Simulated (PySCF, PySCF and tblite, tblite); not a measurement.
# nido-B6H10 (Cl for H, site c on B) (B6H9Cl): a path driven as a shift of bonds, and NMR exchange

Aim: the barrier and rate of a shift of bonds in nido-B6H10 (Cl for H, site c on B) (B6H9Cl), and what it does to NMR lines.

Computed with tblite 0.8.0 (tight binding) and PySCF 2.14.0 (DFT, with response routines of our own); each step states its level. Atoms count from 0 throughout.

## 1. The molecule as given

16 atoms, charge 0, multiplicity 1; geometry from: force field or distance geometry start.

Bonds of the start (Å): B0–B1 1.77, B0–B4 1.88, B0–B5 1.59, B0–H12 1.33, B0–H6 1.17, B1–B3 1.83, B1–B4 1.74, B1–H12 1.31, B1–H13 1.41, B1–H7 1.18, B2–B3 1.83, B2–B4 1.76, B2–B5 1.80, B2–H14 1.40, B2–H15 1.31, B2–H8 1.17, B3–B4 1.77, B3–H13 1.27, B3–H14 1.27, B3–H9 1.17, B4–B5 1.90, B4–H10 1.17, B5–Cl11 1.80, B5–H15 1.35.

## 2. GFN2-xTB relaxation, start minimum

What the job is given:

```
{"job": {"xc": "GFN2-xTB", "basis": "xTB", "kind": "relax"}, "charge": 0, "multiplicity": 1}
B     -0.882000    -1.317100     0.020600
B     -1.061800     0.131200     1.015300
B      1.022300     0.521800    -0.879400
B      0.124700     1.406600     0.451300
B      0.582200    -0.292500     0.618200
B      0.255400    -1.097500    -1.072200
H     -1.295500    -2.318600     0.467500
H     -1.576500     0.170400     2.076800
H      2.082700     0.823700    -1.269400
H      0.582500     2.245400     1.133900
H      1.364600    -0.710500     1.373500
Cl     1.225900    -2.332500    -1.951900
H     -1.830900    -0.387200     0.092800
H     -1.140100     1.438000     0.504400
H      0.283300     1.701000    -0.779000
H      0.255500     0.026700    -1.813600
```

Command:

```bash
> OMP_NUM_THREADS=1 python ens_run.py task.json out
```

One launch serves the whole session.

Standard output:

```text
step      E/eV     max force
  0    -448.68485    0.279
  1    -448.68803    0.110
  2    -448.68911    0.055
  3    -448.68954    0.055
  4    -448.68997    0.043
  5    -448.69015    0.040
  6    -448.69030    0.031
  7    -448.69042    0.028
  8    -448.69051    0.022
  9    -448.69057    0.016
 10    -448.69061    0.017
 11    -448.69065    0.016
 12    -448.69068    0.015
 13    -448.69071    0.009
 14    -448.69072    0.009
 15    -448.69073    0.009
 16    -448.69074    0.010
 17    -448.69075    0.008
 18    -448.69076    0.006
 19    -448.69076    0.005
 20    -448.69076    0.005
 21    -448.69077    0.003
 22    -448.69077    0.003
```

The energy fell by 0.006 eV, and the atoms moved 0.01 Å (root mean square).

## 3. Relaxed scan, to the middle

What the job is given:

```
{"job": {"xc": "GFN2-xTB", "basis": "xTB", "coordinate": [["d", [12, 1], 1], ["d", [12, 5], -1]], "kind": "drive"}, "charge": 0, "multiplicity": 1}
B     -0.891534    -1.314114     0.023442
B     -1.055535     0.122993     1.028004
B      1.011685     0.527466    -0.882149
B      0.121908     1.399749     0.462583
B      0.583391    -0.290935     0.612620
B      0.260480    -1.095554    -1.067529
H     -1.296268    -2.321501     0.473041
H     -1.583843     0.168456     2.073640
H      2.079150     0.823557    -1.266826
H      0.586753     2.245896     1.130959
H      1.369341    -0.707454     1.375989
Cl     1.226222    -2.328324    -1.954756
H     -1.826344    -0.387015     0.084808
H     -1.143160     1.449977     0.500968
H      0.292693     1.689784    -0.781128
H      0.257461     0.025943    -1.825076
```

Standard output:

```text
point  coordinate     E/eV
  0     -1.009     -448.67487
  1     -0.845     -448.63805
  2     -0.674     -448.60212
  3     -0.501     -448.58766
  4     -0.323     -448.63037
  5     -0.158     -448.66212
  6      0.005     -448.68547
```

The highest point is number 3, 2.0 kcal/mol above the first.

## 4. Relaxed scan, from the middle, back

What the job is given:

```
{"job": {"xc": "GFN2-xTB", "basis": "xTB", "coordinate": [["d", [12, 1], 1], ["d", [12, 5], -1]], "kind": "drive"}, "charge": 0, "multiplicity": 1}
B     -1.069815    -1.212804     0.138863
B     -0.952168     0.136502     1.178627
B      0.949346     0.598323    -1.040046
B      0.079482     1.404963     0.503552
B      0.584482    -0.307138     0.500706
B      0.335546    -1.326661    -0.794466
H     -1.434059    -2.223536     0.633873
H     -1.328383     0.220899     2.285628
H      2.078730     0.900302    -1.184218
H      0.561396     2.234356     1.185322
H      1.403136    -0.741724     1.228521
Cl     1.114363    -2.442233    -1.783872
H     -1.792567    -0.730565    -0.682248
H     -1.190533     1.374783     0.574070
H      0.272136     1.732355    -0.702542
H      0.379460     0.406722    -2.070761
```

Standard output:

```text
point  coordinate     E/eV
  0     -0.133     -448.66664
  1     -0.278     -448.63954
  2     -0.425     -448.61075
  3     -0.576     -448.58924
  4     -0.730     -448.58738
  5     -0.885     -448.64803
  6     -1.027     -448.67817
  7     -1.166     -448.69017
```

The highest point is number 4, 1.8 kcal/mol above the first.

## 5. Relaxed scan, from the middle, on

job is that of step 4.

Standard output:

```text
point  coordinate     E/eV
  0      0.153     -448.69766
  1      0.295     -448.70068
  2      0.439     -448.69764
  3      0.584     -448.69232
  4      0.731     -448.69112
  5      0.880     -448.69880
  6      1.024     -448.70794
  7      1.161     -448.70527
```

The highest point is number 4, 0.2 kcal/mol above the first.

## 6. Nudged elastic band, leg 1

What the job is given:

```
{"job": {"xc": "GFN2-xTB", "basis": "xTB", "kind": "neb"}, "charge": 0, "multiplicity": 1}
B     -0.894543    -1.312163     0.020202
B     -1.059280     0.125791     1.023404
B      1.012086     0.527237    -0.882089
B      0.120536     1.401628     0.459901
B      0.580104    -0.289553     0.612240
B      0.260684    -1.095619    -1.067809
H     -1.302143    -2.318497     0.469507
H     -1.590959     0.172793     2.067272
H      2.080545     0.821565    -1.265176
H      0.585602     2.247163     1.128845
H      1.364203    -0.706134     1.377546
Cl     1.228989    -2.329596    -1.950776
H     -1.827972    -0.383460     0.077358
H     -1.143785     1.453791     0.495369
H      0.294939     1.690460    -0.783734
H      0.259570     0.024837    -1.826313
```

Standard output:

```text
image   E - E0 / eV
  0       0.0000
  1       0.0156
  2       0.0804
  3       0.1028
  4       0.0400
  5       0.0014
  6      -0.0106
```

The highest point is number 3, 2.4 kcal/mol above the first.

## 7. Saddle search, leg 1

What the job is given:

```
{"job": {"xc": "GFN2-xTB", "basis": "xTB", "kind": "saddle"}, "charge": 0, "multiplicity": 1}
B     -0.998169    -1.291156     0.081458
B     -0.961268     0.123534     1.112779
B      0.965130     0.544779    -1.002562
B      0.099910     1.405685     0.483838
B      0.589621    -0.301503     0.546662
B      0.289292    -1.257066    -0.903419
H     -1.368732    -2.282927     0.602294
H     -1.511025     0.172935     2.143437
H      2.086259     0.829967    -1.220028
H      0.564549     2.229705     1.181853
H      1.418687    -0.719808     1.265950
Cl     1.209230    -2.384926    -1.820626
H     -1.872131    -0.529140    -0.264209
H     -1.162443     1.416710     0.515543
H      0.311151     1.728063    -0.716271
H      0.339940     0.315148    -2.006697
```

Standard output:

```text
step      E/eV     max force
  0    -448.58795   0.0670
  1    -448.58562   0.0200
  2    -448.58564   0.0032
lowest wavenumbers (cm-1): -439.2 148.4 157.5 192.1 280.5 316.1
```

Point group C1; 1 imaginary mode, 439i cm⁻¹, carried by H12, B1. Steps downhill from it reached both ends.

## 8. Nudged elastic band, leg 2

What the job is given:

```
{"job": {"xc": "GFN2-xTB", "basis": "xTB", "kind": "neb"}, "charge": 0, "multiplicity": 1}
B     -1.092731    -1.196508     0.187709
B     -0.983358     0.146910     1.180139
B      0.948740     0.620080    -1.044213
B      0.081947     1.397803     0.512687
B      0.595466    -0.306528     0.497626
B      0.327207    -1.319115    -0.769281
H     -1.445707    -2.226068     0.649819
H     -1.307157     0.260537     2.302625
H      2.082422     0.910272    -1.177943
H      0.562170     2.221552     1.202131
H      1.423767    -0.706300     1.233698
Cl     0.983781    -2.459272    -1.811246
H     -1.658619    -0.843633    -0.811002
H     -1.191000     1.370168     0.560160
H      0.285851     1.747701    -0.691486
H      0.389963     0.442431    -2.080792
```

Standard output:

```text
image   E - E0 / eV
  0       0.0000
  1       0.0043
  2       0.0093
  3       0.0122
  4       0.0070
  5      -0.0037
  6      -0.0081
```

The highest point is number 3, 0.3 kcal/mol above the first.

## 9. Saddle search, leg 2

What the job is given:

```
{"job": {"xc": "GFN2-xTB", "basis": "xTB", "kind": "saddle"}, "charge": 0, "multiplicity": 1}
B     -1.114414    -1.186567     0.255182
B     -1.028527     0.159363     1.185875
B      0.930492     0.615738    -1.043776
B      0.087841     1.376886     0.534621
B      0.611387    -0.315080     0.518830
B      0.266121    -1.263809    -0.773686
H     -1.470319    -2.235762     0.658013
H     -1.311339     0.283726     2.321020
H      2.069041     0.888244    -1.171682
H      0.563545     2.212851     1.210521
H      1.465722    -0.684074     1.236324
Cl     0.869775    -2.459525    -1.816331
H     -1.402665    -0.956821    -0.918065
H     -1.194858     1.360457     0.564649
H      0.285328     1.734712    -0.674814
H      0.372870     0.469662    -2.086679
```

Standard output:

```text
step      E/eV     max force
  0    -448.68916   0.0415
  1    -448.69140   0.0052
  2    -448.69140   0.0000
lowest wavenumbers (cm-1): -283.5 165.4 173.0 233.6 278.4 319.6
```

Point group C1; 1 imaginary mode, 284i cm⁻¹, carried by H12, B5. Steps downhill from it reached both ends.

## 10. DFT refinement, start: PBE0-D3(BJ)/def2-SVP

What the job is given:

```
{"job": {"xc": "PBE0", "basis": "def2-SVP", "kind": "refine"}, "charge": 0, "multiplicity": 1}
B     -0.891534    -1.314114     0.023442
B     -1.055535     0.122993     1.028004
B      1.011685     0.527466    -0.882149
B      0.121908     1.399749     0.462583
B      0.583391    -0.290935     0.612620
B      0.260480    -1.095554    -1.067529
H     -1.296268    -2.321501     0.473041
H     -1.583843     0.168456     2.073640
H      2.079150     0.823557    -1.266826
H      0.586753     2.245896     1.130959
H      1.369341    -0.707454     1.375989
Cl     1.226222    -2.328324    -1.954756
H     -1.826344    -0.387015     0.084808
H     -1.143160     1.449977     0.500968
H      0.292693     1.689784    -0.781128
H      0.257461     0.025943    -1.825076
```

Standard output:

```text
step      E/eV     max force
  0    -16711.71456   1.5203
  1    -16711.88257   1.1493
  2    -16711.88336   0.7398
  3    -16711.90152   0.8934
  4    -16711.92673   0.5789
  5    -16711.94710   0.2472
  6    -16711.94208   0.3157
  7    -16711.95160   0.0988
  8    -16711.95177   0.0693
  9    -16711.95192   0.0100
```

Wall time 2.8 min (1 thread of AMD EPYC 7R43, shared host); peak memory 0.6 GiB.

Relaxing gained 0.237 eV and moved the atoms by 0.07 Å on average (rms).

DFT refinement, saddle of leg 1: PBE0-D3(BJ)/def2-SVP:

What the job is given:

```
{"job": {"xc": "PBE0", "basis": "def2-SVP", "kind": "refine"}, "charge": 0, "multiplicity": 1}
B     -0.987493    -1.295641     0.072927
B     -0.969932     0.120981     1.100753
B      0.964687     0.539804    -0.993185
B      0.103947     1.404656     0.482601
B      0.591680    -0.300085     0.555784
B      0.288647    -1.241667    -0.917756
H     -1.366495    -2.287261     0.587288
H     -1.526474     0.167555     2.127999
H      2.080551     0.827345    -1.231002
H      0.569862     2.229652     1.178926
H      1.417737    -0.717338     1.278870
Cl     1.218006    -2.379109    -1.826309
H     -1.862167    -0.504561    -0.222212
H     -1.158954     1.423098     0.515846
H      0.309580     1.724009    -0.721778
H      0.326817     0.288561    -1.988751
```

Standard output:

```text
step      E/eV     max force
  0    -16710.98171   1.6581
  1    -16711.32661   0.8998
  2    -16711.45332   0.6439
  3    -16711.52479   0.5324
  4    -16711.49268   0.6467
  5    -16711.53271   0.4261
  6    -16711.53834   0.7043
  7    -16711.54659   0.4161
  8    -16711.56375   0.2631
  9    -16711.56601   0.7532
 10    -16711.57443   0.2260
 11    -16711.57930   0.2375
 12    -16711.57717   0.2202
 13    -16711.58162   0.1171
 14    -16711.57193   0.3612
 15    -16711.58248   0.0891
 16    -16711.58284   0.0532
 17    -16711.58294   0.0644
 18    -16711.58328   0.0099
```

It took 5.5 min on 1 thread of AMD EPYC 7R43, shared host; peak memory 0.59 GiB.

The energy fell by 0.602 eV, and the atoms moved 0.20 Å (root mean square).

## 11. DFT refinement, minimum 1: PBE0-D3(BJ)/def2-SVP

What the job is given:

```
{"job": {"xc": "PBE0", "basis": "def2-SVP", "kind": "refine"}, "charge": 0, "multiplicity": 1}
B     -1.092731    -1.196508     0.187709
B     -0.983358     0.146910     1.180139
B      0.948740     0.620080    -1.044213
B      0.081947     1.397803     0.512687
B      0.595466    -0.306528     0.497626
B      0.327207    -1.319115    -0.769281
H     -1.445707    -2.226068     0.649819
H     -1.307157     0.260537     2.302625
H      2.082422     0.910272    -1.177943
H      0.562170     2.221552     1.202131
H      1.423767    -0.706300     1.233698
Cl     0.983781    -2.459272    -1.811246
H     -1.658619    -0.843633    -0.811002
H     -1.191000     1.370168     0.560160
H      0.285851     1.747701    -0.691486
H      0.389963     0.442431    -2.080792
```

Standard output:

```text
step      E/eV     max force
  0    -16710.59325   1.7007
  1    -16711.00979   1.1176
  2    -16711.30732   0.8575
  3    -16711.50783   0.6626
  4    -16711.63856   0.6703
  5    -16711.75883   0.6432
  6    -16711.82515   0.4808
  7    -16711.85556   0.5365
  8    -16711.87597   0.5848
  9    -16711.88355   0.4038
 10    -16711.88130   0.7703
 11    -16711.89409   0.4350
 12    -16711.89911   0.1350
 13    -16711.89965   0.1273
 14    -16711.90093   0.0571
 15    -16711.90108   0.0326
 16    -16711.90115   0.0210
 17    -16711.90120   0.0086
```

Wall time 5.3 min (1 thread of AMD EPYC 7R43, shared host); peak memory 0.6 GiB.

Relaxing gained 1.308 eV and moved the atoms by 0.24 Å on average (rms).

DFT refinement, saddle of leg 2: PBE0-D3(BJ)/def2-SVP:

What the job is given:

```
{"job": {"xc": "PBE0", "basis": "def2-SVP", "kind": "refine"}, "charge": 0, "multiplicity": 1}
B     -1.104898    -1.194519     0.262176
B     -1.030540     0.160636     1.180713
B      0.929220     0.608224    -1.049419
B      0.087687     1.376354     0.540681
B      0.612044    -0.316054     0.526055
B      0.274204    -1.257660    -0.773305
H     -1.466760    -2.242622     0.664808
H     -1.333176     0.296422     2.308519
H      2.069440     0.866591    -1.190677
H      0.553451     2.208647     1.229037
H      1.475354    -0.672510     1.240822
Cl     0.864584    -2.447343    -1.832335
H     -1.405792    -0.961372    -0.903359
H     -1.195935     1.358259     0.548061
H      0.312525     1.735239    -0.663709
H      0.358594     0.481710    -2.088068
```

Standard output:

```text
step      E/eV     max force
  0    -16710.84605   1.8639
  1    -16711.23177   0.9691
  2    -16711.38795   0.8196
  3    -16711.47476   0.7423
  4    -16711.53036   0.7414
  5    -16711.50524   0.7749
  6    -16711.53555   0.6375
  7    -16711.48035   0.7882
  8    -16711.48457   0.7370
  9    -16711.47310   0.7196
 10    -16711.48482   0.8846
 11    -16711.50949   0.9967
 12    -16711.54340   0.7340
 13    -16711.56045   0.4209
 14    -16711.54856   0.8542
 15    -16711.56767   0.4358
 16    -16711.58044   0.3512
 17    -16711.57887   0.2235
 18    -16711.57677   0.2914
 19    -16711.57291   0.4134
 20    -16711.55856   0.5879
 21    -16711.55077   0.4486
 22    -16711.57645   0.2620
 23    -16711.57649   0.2281
 24    -16711.58226   0.1185
```

It took 7.6 min on 1 thread of AMD EPYC 7R43, shared host; peak memory 0.58 GiB.

Why it failed: The run ended before it met its thresholds. Numbers from the part that failed are no properties of the molecule.

## 12. Shieldings, start: PBE0/pcSseg-1 in tetrahydrofuran

What the job is given:

```
{"job": {"kind": "nmr", "xc": "PBE0", "basis": "pcSseg-1", "solvent": "tetrahydrofuran", "pop": false}, "charge": 0, "multiplicity": 1}
B     -0.891534    -1.314114     0.023442
B     -1.055535     0.122993     1.028004
B      1.011685     0.527466    -0.882149
B      0.121908     1.399749     0.462583
B      0.583391    -0.290935     0.612620
B      0.260480    -1.095554    -1.067529
H     -1.296268    -2.321501     0.473041
H     -1.583843     0.168456     2.073640
H      2.079150     0.823557    -1.266826
H      0.586753     2.245896     1.130959
H      1.369341    -0.707454     1.375989
Cl     1.226222    -2.328324    -1.954756
H     -1.826344    -0.387015     0.084808
H     -1.143160     1.449977     0.500968
H      0.292693     1.689784    -0.781128
H      0.257461     0.025943    -1.825076
```

Standard output:

```text
coarse grid: 13720 points
cycle   1  E = -614.2658970370  dE =  1.225e+00  |g| = 3.718e-01  |ddm| = 3.611e+00
cycle   2  E = -614.2725959379  dE = -6.699e-03  |g| = 3.593e-01  |ddm| = 9.544e-01
cycle   3  E = -614.3133391635  dE = -4.074e-02  |g| = 4.413e-02  |ddm| = 4.395e-01
cycle   4  E = -614.3138219275  dE = -4.828e-04  |g| = 2.054e-02  |ddm| = 8.726e-02
cycle   5  E = -614.3139244559  dE = -1.025e-04  |g| = 3.611e-03  |ddm| = 3.108e-02
cycle   6  E = -614.3139276158  dE = -3.160e-06  |g| = 1.368e-03  |ddm| = 5.990e-03
final grid: 127344 points
cycle   7  E = -614.3412371612  dE = -4.886e-05  |g| = 7.428e-03  |ddm| = 5.244e-02
cycle   8  E = -614.3412325270  dE =  4.634e-06  |g| = 8.342e-03  |ddm| = 1.648e-02
cycle   9  E = -614.3412538195  dE = -2.129e-05  |g| = 6.944e-04  |ddm| = 9.001e-03
cycle  10  E = -614.3412539231  dE = -1.036e-07  |g| = 1.168e-04  |ddm| = 1.019e-03
cycle  11  E = -614.3412539270  dE = -3.906e-09  |g| = 2.513e-05  |ddm| = 1.717e-04
cycle  12  E = -614.3412539272  dE = -1.708e-10  |g| = 1.145e-05  |ddm| = 4.858e-05
converged SCF energy = -614.3412539272

GIAO shielding tensors (ppm)
atom      isotropic    diamagn.    paramagn.     s11        s22        s33       span
  0 B       86.197     198.934    -112.736     47.703     72.883    138.007     90.304
  1 B       82.620     201.846    -119.226     45.979     78.814    123.067     77.088
  2 B       89.359     200.412    -111.053     50.735     90.192    127.151     76.416
  3 B      119.186     200.425     -81.239    109.023    113.969    134.567     25.543
  4 B      155.506     205.849     -50.343    142.470    152.031    172.016     29.545
  5 B       65.449     197.229    -131.779     22.431     68.742    105.175     82.744
  6 H       27.074      30.163      -3.089     24.468     27.295     29.459      4.992
  7 H       26.563      29.478      -2.915     22.896     25.734     31.058      8.161
  8 H       26.836      29.545      -2.709     22.611     26.441     31.455      8.844
  9 H       28.529      29.373      -0.845     24.225     25.935     35.426     11.201
 10 H       32.319      30.681       1.637     26.532     27.699     42.725     16.193
 11 Cl     885.859    1148.271    -262.412    730.301    869.024   1058.253    327.952
 12 H       33.809      31.342       2.468     26.541     35.631     39.255     12.714
 13 H       32.026      30.377       1.650     28.493     32.694     34.892      6.399
 14 H       32.324      30.486       1.837     28.601     33.206     35.164      6.562
 15 H       31.803      30.526       1.277     24.538     31.872     38.998     14.460
```

Wall time 33 s (1 thread of AMD EPYC 7R43, shared host); peak memory 0.83 GiB.

In short: HOMO -7.36 eV, LUMO -1.42 eV; dipole 5.00 D.

(Continued in part 2 of 2.)
